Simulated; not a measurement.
# Cu3Ni: properties of a relaxed candidate, part 2 of 3

The task, for Cu3Ni: see whether it has a gap, which orbitals make up the states near it and how charge is shared, tighten the relaxation and test it by its phonons.

DFT PBE, scalar-relativistic, plane waves, PAW. The steps go on from the part before.

### 3 Relaxing to 0.001 eV/Å, on the response runs' mesh and smearing

input.yaml reads:

```yaml
crystal:
  lattice:
    - [2.5522223568, 0.0, 0.0]
    - [0.0, 3.5663877435, 0.0]
    - [0.0, 0.0, 5.1070582464]
  atoms:
    - { symbol: Cu, position: [0.0, 0.0, 0.2461757864] }
    - { symbol: Cu, position: [0.5, 0.5, 0.5] }
    - { symbol: Cu, position: [0.0, 0.0, 0.7538242136] }
    - { symbol: Ni, position: [0.5, 0.5, 0.0] }
basis:
  ecutwfc: 420
kpoints:
  mp_grid: { grid: [18, 14, 10] }
hamiltonian:
  xc: pbe
scf:
  occupations: { method: fermi_dirac, width: 0.15 }
output:
  forces: true
  stress: true
  eigenvalues: true
relax:
  adjacent_minimum: "off"
  f_tol: 0.001
  max_steps: 60
  cell: { stress_tol: 0.01 }
```

Run with:

```sh
$ dft run input.yaml --threads 1 --pin off --max-ram 2560MiB --backend cpu --events-out ev --progress --plain --runs-dir out
```

Log:

```text
Warning: RAYON_NUM_THREADS=1 ignored (pool sized by the plan → 1); use --threads N
band count auto-derived: 46 (N_el = 75.0; filled up to band 38; 45 by the electrons, moments and atoms)
Engine: dft, x86_64-unknown-linux-gnu
Pseudopotentials: kind: paw
Pseudopotential: Cu, paw, valence charge 19, recommended cutoff 420 eV (normal), Cu.paw
Pseudopotential: Ni, paw, valence charge 18, recommended cutoff 420 eV (normal), Ni.paw
Functional definition: PBE
  parameter kappa = 0.804
  parameter beta = 0.06672455060314922
  exchange = pbe_x(kappa = kappa, mu = beta*pi^2/3)
  correlation = pbe_c(beta = beta)
Crystal: 4 atoms, lattice volume = 46.486 Å³
Basis set: ecut = 420 eV, 915 PW (Γ), exchange–correlation on 36×48×72 points (8 copies of the dense FFT grid, shifted against one another)
Bands: 46, of which v1, the nominal top of the filled ones, is band 38 counted from 1 (37 counted from 0)
Symmetry: 8 space group operations
Space group: Pmmm (ITA 47), of the structure as read, at distance tolerance 3.6e-5 Å
k-points: 480 of 2520
Non-local potential: Cu, projectors of the file, l = 0: 3, l = 1: 2, l = 2: 3, l = 3: 1
Non-local potential: Ni, projectors of the file, l = 0: 3, l = 1: 2, l = 2: 3, l = 3: 1
PAW form: soft (Blöchl's): semilocal exchange-correlation on the pseudo side does not see the compensation charge
PAW one-centre angular grid: Cu, 590 points (default); XC on 64 Gauss nodes
PAW one-centre angular grid: Ni, 590 points (default); XC on 64 Gauss nodes
Initial density: superposition of atomic densities (neutral atoms: chi_scale 0, normalization atom), corrected by the library's trained network
Initial wavefunctions: pseudopotential atomic-orbital guess
Functional: x = pbe(κ = 0.804, μ = 0.2195149727645171), c = pbe(β = 0.06672455060314922)
SCF iter   1: F=—  HF=-25715.277520 eV  |F-HF|=—  |Δ(HF+E_count)|=         —  Δρ=4.25e-3  dr2=9.78e-3  ethr=1.77e-3  ⟨swp⟩=5.1  Hψ=69023  notcnv=0  defer=383
preconditioner: auto → Kerker (q_TF=auto, 2.955 Å⁻¹)  [metal: Δε(μ)=0.009 eV  Ē_g=10.360 eV  σ=0.150 eV  W_gap=0.02  n_scr=16 (ndim 8)  ℏωp=35.7 eV  f_vac=0.000  D(μ)=2.35/eV (n_scr^D=16)]
SCF iter   2: F=—  HF=-25715.277142 eV  |F-HF|=—  |Δ(HF+E_count)|=   3.78e-4  Δρ=1.88e-3  dr2=2.84e-3  ethr=1.30e-5  ⟨swp⟩=2.4  Hψ=41262  notcnv=0  defer=381
SCF iter   3: F=—  HF=-25715.276983 eV  |F-HF|=—  |Δ(HF+E_count)|=   1.59e-4  Δρ=7.66e-4  dr2=5.37e-4  ethr=3.78e-6  ⟨swp⟩=1.0  Hψ=21235  notcnv=0  defer=381
SCF iter   4: F=—  HF=-25715.276927 eV  |F-HF|=—  |Δ(HF+E_count)|=   5.67e-5  Δρ=2.05e-4  dr2=5.71e-5  ethr=7.16e-7  ⟨swp⟩=1.1  Hψ=21333  notcnv=0  defer=381
SCF iter   5: F=—  HF=-25715.276893 eV  |F-HF|=—  |Δ(HF+E_count)|=   3.37e-5  Δρ=1.06e-4  dr2=4.20e-6  ethr=7.61e-8  ⟨swp⟩=2.1  Hψ=29210  notcnv=0  defer=381
SCF iter   6: F=—  HF=-25715.276892 eV  |F-HF|=—  |Δ(HF+E_count)|=   8.18e-7  Δρ=4.15e-5  dr2=8.60e-7  ethr=5.60e-9  ⟨swp⟩=2.0  Hψ=31353  notcnv=0  defer=381
SCF iter   7: F=—  HF=-25715.276892 eV  |F-HF|=—  |Δ(HF+E_count)|=   6.62e-8  Δρ=2.01e-5  dr2=1.30e-7  ethr=1.15e-9  ⟨swp⟩=2.0  Hψ=28911  notcnv=0  defer=381
SCF iter   8: F=-25715.276892 eV  HF=-25715.276892 eV  |F-HF|=3.06e-8  |Δ(HF+E_count)|=   4.73e-8  Δρ=9.33e-6  dr2=2.78e-8  ethr=1.33e-10  ⟨swp⟩=8.0  Hψ=93412  notcnv=0
SCF 1 converged in 8 iterations: F = -25715.276892 eV  dr2 = 2.78e-8
relax step   1: F+E_penalty+E_count = -25715.27689221 eV  Δ(F+E_penalty+E_count) = +0.000e0 eV  max|allowed force component| = 1.004e-2 eV/Å  Δτ_max = 0.0000 Å  P = +0.358 GPa  Ω = 46.486 Å³  (8 SCF iters, dr2 threshold 1.00e-7 eV, accepted)
Crystal: 4 atoms, lattice volume = 46.540 Å³
Basis set: ecut = 420 eV, 923 PW (Γ), exchange–correlation on 36×48×72 points (8 copies of the dense FFT grid, shifted against one another)
Initial density: handed on by an earlier stage of this run
Initial wavefunctions: those handed on with the density
iter 1 solved again at ethr=4.68e-7 eV; its pass at ethr=3.10e-3 eV (dr2=3.51e-4 eV) is discarded
SCF iter   1: F=—  HF=-25715.277106 eV  |F-HF|=—  |Δ(HF+E_count)|=         —  Δρ=8.84e-4  dr2=3.59e-4  ethr=4.68e-7  ⟨swp⟩=2.7  Hψ=85373  notcnv=0
preconditioner: auto → Kerker (q_TF=auto, 2.954 Å⁻¹)  [metal: Δε(μ)=0.000 eV  Ē_g=10.351 eV  σ=0.150 eV  W_gap=0.00  n_scr=16 (ndim 8)  ℏωp=35.7 eV  f_vac=0.000  D(μ)=2.32/eV (n_scr^D=16)]
SCF iter   2: F=—  HF=-25715.277051 eV  |F-HF|=—  |Δ(HF+E_count)|=   5.51e-5  Δρ=2.73e-4  dr2=5.59e-5  ethr=4.68e-7  ⟨swp⟩=1.0  Hψ=22080  notcnv=0
SCF iter   3: F=—  HF=-25715.277045 eV  |F-HF|=—  |Δ(HF+E_count)|=   5.83e-6  Δρ=1.55e-4  dr2=1.83e-5  ethr=7.46e-8  ⟨swp⟩=1.0  Hψ=22086  notcnv=0
SCF iter   4: F=—  HF=-25715.277044 eV  |F-HF|=—  |Δ(HF+E_count)|=   1.62e-6  Δρ=3.86e-5  dr2=1.10e-6  ethr=2.45e-8  ⟨swp⟩=1.0  Hψ=22085  notcnv=0
iter 5 did not close the SCF: its close was put off for the readings that it lacked (scf_convergence_deferred on its scf_iter line)
SCF iter   5: F=-25715.277044 eV  HF=-25715.277044 eV  |F-HF|=2.53e-7  |Δ(HF+E_count)|=   6.04e-8  Δρ=2.17e-5  dr2=1.53e-7  ethr=1.47e-9  ⟨swp⟩=2.0  Hψ=35650  notcnv=0
SCF iter   6: F=-25715.277044 eV  HF=-25715.277044 eV  |F-HF|=2.52e-8  |Δ(HF+E_count)|=   7.02e-8  Δρ=7.28e-6  dr2=3.70e-8  ethr=2.04e-10  ⟨swp⟩=2.8  Hψ=75475  notcnv=0
SCF 2 converged in 6 iterations: F = -25715.277044 eV  dr2 = 3.70e-8
relax step   2: F+E_penalty+E_count = -25715.27704380 eV  Δ(F+E_penalty+E_count) = -1.516e-4 eV  max|allowed force component| = 6.079e-3 eV/Å  Δτ_max = 0.0002 Å  P = +0.176 GPa  Ω = 46.540 Å³  energy of the carried Pulay correction = -3.660e-5 eV  (6 SCF iters, dr2 threshold 4.00e-7 eV, accepted)
Crystal: 4 atoms, lattice volume = 46.607 Å³
iter 1 solved again at ethr=9.11e-7 eV; its pass at ethr=3.10e-3 eV (dr2=6.83e-4 eV) is discarded
SCF iter   1: F=—  HF=-25715.277263 eV  |F-HF|=—  |Δ(HF+E_count)|=         —  Δρ=1.22e-3  dr2=6.85e-4  ethr=9.11e-7  ⟨swp⟩=2.0  Hψ=86636  notcnv=0
preconditioner: auto → Kerker (q_TF=auto, 2.953 Å⁻¹)  [metal: Δε(μ)=0.008 eV  Ē_g=10.338 eV  σ=0.150 eV  W_gap=0.01  n_scr=16 (ndim 8)  ℏωp=35.7 eV  f_vac=0.000  D(μ)=2.33/eV (n_scr^D=16)]
SCF iter   2: F=—  HF=-25715.277226 eV  |F-HF|=—  |Δ(HF+E_count)|=   3.68e-5  Δρ=3.99e-4  dr2=1.14e-4  ethr=9.11e-7  ⟨swp⟩=1.0  Hψ=22080  notcnv=0
SCF iter   3: F=—  HF=-25715.277176 eV  |F-HF|=—  |Δ(HF+E_count)|=   5.05e-5  Δρ=2.33e-4  dr2=3.78e-5  ethr=1.52e-7  ⟨swp⟩=1.0  Hψ=22137  notcnv=0
SCF iter   4: F=—  HF=-25715.277172 eV  |F-HF|=—  |Δ(HF+E_count)|=   3.42e-6  Δρ=5.90e-5  dr2=2.37e-6  ethr=5.05e-8  ⟨swp⟩=1.0  Hψ=22086  notcnv=0
SCF iter   5: F=—  HF=-25715.277172 eV  |F-HF|=—  |Δ(HF+E_count)|=   8.76e-8  Δρ=3.78e-5  dr2=4.33e-7  ethr=3.15e-9  ⟨swp⟩=2.0  Hψ=35859  notcnv=0
SCF iter   6: F=-25715.277172 eV  HF=-25715.277172 eV  |F-HF|=6.04e-8  |Δ(HF+E_count)|=   2.15e-7  Δρ=1.22e-5  dr2=7.75e-8  ethr=4.29e-10  ⟨swp⟩=5.1  Hψ=91096  notcnv=0
SCF 3 converged in 6 iterations: F = -25715.277172 eV  dr2 = 7.75e-8
relax step   3: F+E_penalty+E_count = -25715.27717212 eV  Δ(F+E_penalty+E_count) = -1.283e-4 eV  max|allowed force component| = 1.878e-3 eV/Å  Δτ_max = 0.0006 Å  P = -0.050 GPa  Ω = 46.607 Å³  energy of the carried Pulay correction = -8.193e-5 eV  (6 SCF iters, dr2 threshold 3.22e-7 eV, accepted)
[... 11 lines left out ...]
relax step   4: F+E_penalty+E_count = -25715.27719445 eV  Δ(F+E_penalty+E_count) = -2.233e-5 eV  max|allowed force component| = 1.033e-4 eV/Å  Δτ_max = 0.0001 Å  P = -0.029 GPa  Ω = 46.601 Å³  energy of the carried Pulay correction = -7.763e-5 eV  (6 SCF iters, dr2 threshold 2.41e-8 eV, accepted)
[... 11 lines left out ...]
relax step   5: F+E_penalty+E_count = -25715.27720572 eV  Δ(F+E_penalty+E_count) = -1.126e-5 eV  max|allowed force component| = 7.598e-4 eV/Å  Δτ_max = 0.0001 Å  P = +0.006 GPa  Ω = 46.590 Å³  energy of the carried Pulay correction = -7.025e-5 eV  (6 SCF iters, dr2 threshold 1.05e-8 eV, accepted)
[... 11 lines left out ...]
relax step   6: F+E_penalty+E_count = -25715.27720456 eV  Δ(F+E_penalty+E_count) = +1.159e-6 eV  max|allowed force component| = 6.340e-6 eV/Å  Δτ_max = 0.0001 Å  P = -0.000 GPa  Ω = 46.592 Å³  energy of the carried Pulay correction = -7.163e-5 eV  (6 SCF iters, dr2 threshold 3.48e-10 eV, accepted)
Initial wavefunctions: pseudopotential atomic-orbital guess (no wavefunctions were taken with the density)
iter 1 solved again at ethr=3.54e-9 eV; its pass at ethr=3.10e-3 eV (dr2=2.65e-6 eV) is discarded
SCF iter   1: F=—  HF=-25715.277207 eV  |F-HF|=—  |Δ(HF+E_count)|=         —  Δρ=2.73e-4  dr2=7.22e-7  ethr=3.54e-9  ⟨swp⟩=4.1  Hψ=138831  notcnv=0
SCF iter   2: F=—  HF=-25715.277243 eV  |F-HF|=—  |Δ(HF+E_count)|=   3.57e-5  Δρ=1.39e-4  dr2=1.90e-7  ethr=9.63e-10  ⟨swp⟩=1.0  Hψ=22106  notcnv=0
SCF iter   3: F=—  HF=-25715.277267 eV  |F-HF|=—  |Δ(HF+E_count)|=   2.38e-5  Δρ=1.74e-6  dr2=5.92e-10  ethr=2.53e-10  ⟨swp⟩=1.0  Hψ=22115  notcnv=0
SCF iter   4: F=—  HF=-25715.277267 eV  |F-HF|=—  |Δ(HF+E_count)|=  1.24e-10  Δρ=5.58e-7  dr2=9.32e-11  ethr=1.00e-12  ⟨swp⟩=2.0  Hψ=38651  notcnv=0
SCF iter   5: F=—  HF=-25715.277267 eV  |F-HF|=—  |Δ(HF+E_count)|=  3.27e-11  Δρ=1.86e-7  dr2=8.93e-12  ethr=1.00e-12  ⟨swp⟩=1.0  Hψ=22083  notcnv=0
SCF iter   6: F=—  HF=-25715.277267 eV  |F-HF|=—  |Δ(HF+E_count)|=    0.00e0  Δρ=6.79e-8  dr2=8.83e-13  ethr=1.00e-12  ⟨swp⟩=1.0  Hψ=22090  notcnv=0
iter 7 did not close the SCF: its close was put off for the readings that it lacked (scf_convergence_deferred on its scf_iter line)
SCF iter   7: F=-25715.277267 eV  HF=-25715.277267 eV  |F-HF|=0.00e0  |Δ(HF+E_count)|=  3.64e-12  Δρ=2.57e-8  dr2=2.24e-13  ethr=1.00e-12  ⟨swp⟩=1.0  Hψ=22081  notcnv=0
iter 8 did not close the SCF: its close was put off for the readings that it lacked (scf_convergence_deferred on its scf_iter line)
SCF iter   8: F=-25715.277267 eV  HF=-25715.277267 eV  |F-HF|=0.00e0  |Δ(HF+E_count)|=  3.64e-12  Δρ=1.11e-8  dr2=4.26e-14  ethr=1.00e-12  ⟨swp⟩=1.0  Hψ=22080  notcnv=0
iter 9 did not close the SCF: its close was put off for the readings that it lacked (scf_convergence_deferred on its scf_iter line)
SCF iter   9: F=-25715.277267 eV  HF=-25715.277267 eV  |F-HF|=0.00e0  |Δ(HF+E_count)|=    0.00e0  Δρ=6.50e-9  dr2=1.44e-14  ethr=1.00e-12  ⟨swp⟩=1.0  Hψ=22080  notcnv=0
iter 10 did not close the SCF: its close was put off for the readings that it lacked (scf_convergence_deferred on its scf_iter line)
SCF iter  10: F=-25715.277267 eV  HF=-25715.277267 eV  |F-HF|=3.64e-12  |Δ(HF+E_count)|=  7.28e-12  Δρ=7.95e-10  dr2=2.87e-16  ethr=1.00e-12  ⟨swp⟩=1.0  Hψ=22081  notcnv=0
SCF iter  11: F=-25715.277267 eV  HF=-25715.277267 eV  |F-HF|=0.00e0  |Δ(HF+E_count)|=  7.28e-12  Δρ=3.87e-10  dr2=1.11e-16  ethr=1.00e-12  ⟨swp⟩=2.1  Hψ=51134  notcnv=0
SCF 7 converged in 11 iterations: F = -25715.277267 eV  dr2 = 1.11e-16
relax step   7: F+E_penalty+E_count = -25715.27726669 eV  Δ(F+E_penalty+E_count) = -6.213e-5 eV  max|allowed force component| = 1.574e-5 eV/Å  Δτ_max = 0.0000 Å  P = -0.002 GPa  Ω = 46.592 Å³  stress off target by 5.59e-3 GPa  SCF on the basis re-selected at this cell (its energy is not comparable with the rows above)  (11 SCF iters)
basis re-selected at this cell: Δ(F+E_penalty+E_count) = -6.213e-5 eV, ΔP = -0.002 GPa vs the last step (what re-selecting the basis moved, of the pressure what is left beyond the Pulay correction that the steps carried, after the strain that the cell walked since its last selection, with what the two solves' SCF thresholds leave and, on support functions, any second-order correction that the steps lacked; it is no measure of the basis error at this ecutwfc). This SCF's stress stands 5.59e-3 GPa from its target on what of the cell is left free (relax.cell.stress_tol is 1.00e-2 GPa) and its largest allowed force component is 1.57e-5 eV/Å (relax.f_tol is 1.00e-3 eV/Å): within both
SCF converged after 11 iterations
Free energy (F): -25715.277267 eV
Harris-Foulkes:  -25715.277267 eV  (|F-HF|=0.00e0)
Internal energy: -25715.089941 eV  (E = F + TS)
E sigma→0 (E₀):  -25715.183604 eV
Entropy (-TS):   -0.187326 eV (-46.831 meV/atom)
Fermi energy:    16.824140 eV
--- Per-component energies (eV) ---
  E_band       = -1369.257059
  E_kinetic    = 1182.475347
  E_local      = -15635.169572  (includes V_loc(G=0)·N_el)
  E_nonlocal   = 1806.117127
  E_hartree    = 6807.679789
  E_xc         = -353.250913
  E_vxc        = -455.764912  (∫ρ·V_xc dr)
  E_paw        = -6619.172048  (= ΣΔE_a)
  E_vpaw       = -1882.275897  (= ΣTr[D̂ρ^β])
  E_aug_tail   = 0.001271  (compensation charges beyond the density's cutoff)
  E_ewald      = -12903.770941
  E_smearing   = -0.187326  (= −TS)
  E_closure    = -0.000000  (closes the sum)
  Σ components = -25715.277267   (vs F -25715.277267, Δ=0.00e0)
--- Forces (eV/Å), atoms counted from 1 ---
  atom   1  Cu     0.00000000     0.00000000     0.00001574
  atom   2  Cu    -0.00000000     0.00000000     0.00000000
  atom   3  Cu     0.00000000     0.00000000    -0.00001574
  atom   4  Ni     0.00000000     0.00000000     0.00000000
  max |Σ_I F_I| component: 5.05e-29 eV/Å
--- Stress (GPa, compression-positive) ---
        0.001712       0.000000       0.000000
        0.000000      -0.005588       0.000000
        0.000000       0.000000      -0.002262
  P = ⅓ Tr σ = -0.0020 GPa (-0.020 kbar)
--- Band table (eV; the first three rows and the last of 480) ---
  k-point 0: bands = ["-95.6682", "-95.6588", "-95.6539", "-85.8552", "-53.0684", "-53.0583", "-53.0321", "-53.0221", "-53.0182", "-53.0038", "-52.9953", "-52.9929", "-52.9861", "-46.2531", "-46.2432", "-46.2409", "7.6544", "12.1764", "12.2614", "12.3582", "12.7483", "13.4249", "13.6148", "13.6228", "13.8908", "14.0582", "14.3704", "14.4160", "14.4442", "14.5966", "14.7514", "15.0394", "15.1143", "15.3182", "16.1166", "16.3441", "16.4620", "16.7000", "17.4986", "18.7067", "24.6381", "27.0804", "27.1329", "28.1805", "28.5307", "30.1935"]
  k-point 1: bands = ["-95.6680", "-95.6591", "-95.6537", "-85.8552", "-53.0683", "-53.0573", "-53.0319", "-53.0224", "-53.0181", "-53.0041", "-52.9951", "-52.9941", "-52.9860", "-46.2531", "-46.2432", "-46.2409", "7.7154", "11.7688", "12.2044", "12.5730", "12.8752", "13.4391", "13.5511", "13.6399", "13.9274", "14.0667", "14.3593", "14.4245", "14.4781", "14.6046", "14.7238", "15.0286", "15.1344", "15.3054", "16.0060", "16.3334", "16.4605", "16.4610", "17.9632", "18.8893", "24.6541", "25.8893", "27.4697", "28.3864", "29.3916", "29.5024"]
  k-point 2: bands = ["-95.6676", "-95.6597", "-95.6534", "-85.8552", "-53.0680", "-53.0543", "-53.0312", "-53.0233", "-53.0177", "-53.0047", "-52.9978", "-52.9946", "-52.9858", "-46.2531", "-46.2433", "-46.2409", "7.8974", "11.1066", "12.2841", "12.6555", "13.0482", "13.4170", "13.4771", "13.6898", "13.9888", "14.0911", "14.3286", "14.4477", "14.5675", "14.6273", "14.6583", "14.9981", "15.1783", "15.2658", "15.7500", "16.1660", "16.3049", "16.4581", "18.8987", "19.3645", "24.7016", "24.7358", "26.7585", "28.0322", "29.7271", "30.5534"]
  k-point 479: bands = ["-95.6569", "-95.6559", "-95.6536", "-85.8469", "-53.0827", "-53.0724", "-53.0653", "-53.0290", "-53.0207", "-53.0194", "-53.0193", "-53.0130", "-53.0016", "-46.3312", "-46.2458", "-46.2351", "12.5902", "12.6435", "12.7608", "13.1721", "13.2785", "13.3081", "13.3366", "13.8564", "13.8598", "13.8917", "14.3072", "14.3820", "14.3889", "14.4182", "14.9181", "15.2735", "15.2867", "15.6064", "15.7501", "16.6497", "19.1697", "19.4342", "19.4854", "19.5036", "21.2757", "21.3782", "21.9135", "22.1655", "31.2346", "31.3994"]
--- Relaxed structure (6 steps of the walk, 6 accepted, 1 SCFs on fresh bases) ---
  F+E_penalty+E_count = -25715.27726669 eV   max|allowed force component| = 1.574e-5 eV/Å   (the final SCF, on the basis selected at the relaxed cell)
  cell:  # Å, volume = 46.5917 Å³
    - [2.5460697319879513, 0.0, 0.0]
    - [0.0, 3.5836329920357293, 0.0]
    - [0.0, 0.0, 5.106394563560626]
  atoms:
    - { symbol: Cu, position: [0.0, -4.218926480427794e-37, 0.24632076687298496] }
    - { symbol: Cu, position: [0.49999999999999994, 0.49999999999999994, 0.4999999999999999] }
    - { symbol: Cu, position: [0.0, -4.218926480427794e-37, 0.7536792331270148] }
    - { symbol: Ni, position: [0.49999999999999994, 0.49999999999999994, 0.0] }
```

It took 12 min on 1 thread of Intel Xeon at 2.50GHz (Skylake/Cascade Lake), shared host; peak memory 0.98 GiB.

Step by step:

| step | energy from step 1 (eV/cell) | largest force component (eV/Å) | pressure (GPa) | volume (Å³) |
| --- | --- | --- | --- | --- |
| 1 | 0.0000 | 0.0100 | 0.36 | 46.49 |
| 2 | -0.0002 | 0.0061 | 0.18 | 46.54 |
| 3 | -0.0003 | 0.0019 | -0.05 | 46.61 |
| 4 | -0.0003 | 0.0001 | -0.03 | 46.60 |
| 5 | -0.0003 | 0.0008 | 0.01 | 46.59 |
| 6 | -0.0003 | 0.0000 | 0.00 | 46.59 |
| 7 | -0.0004 | 0.0000 | 0.00 | 46.59 |

Step 1 is the start. Step 7 repeats the geometry before it on a plane-wave basis chosen anew for that cell, so its energy need not be comparable with the rows above.

|  | before | after | change |
| --- | --- | --- | --- |
| a (Å) | 2.552 | 2.546 | -0.2 % |
| b (Å) | 3.566 | 3.584 | +0.5 % |
| c (Å) | 5.107 | 5.106 | 0.0 % |
| volume (Å³/atom) | 11.62 | 11.65 | +0.2 % |
| shortest distance (Å) | 2.514 | 2.516 | 0.0 % |
| space group (0.01 Å) | Pmmm | Pmmm | same |

The run keeps the 8 symmetry operations of the start, so it could not have lowered the symmetry.

(Continued in part 3 of 3.)
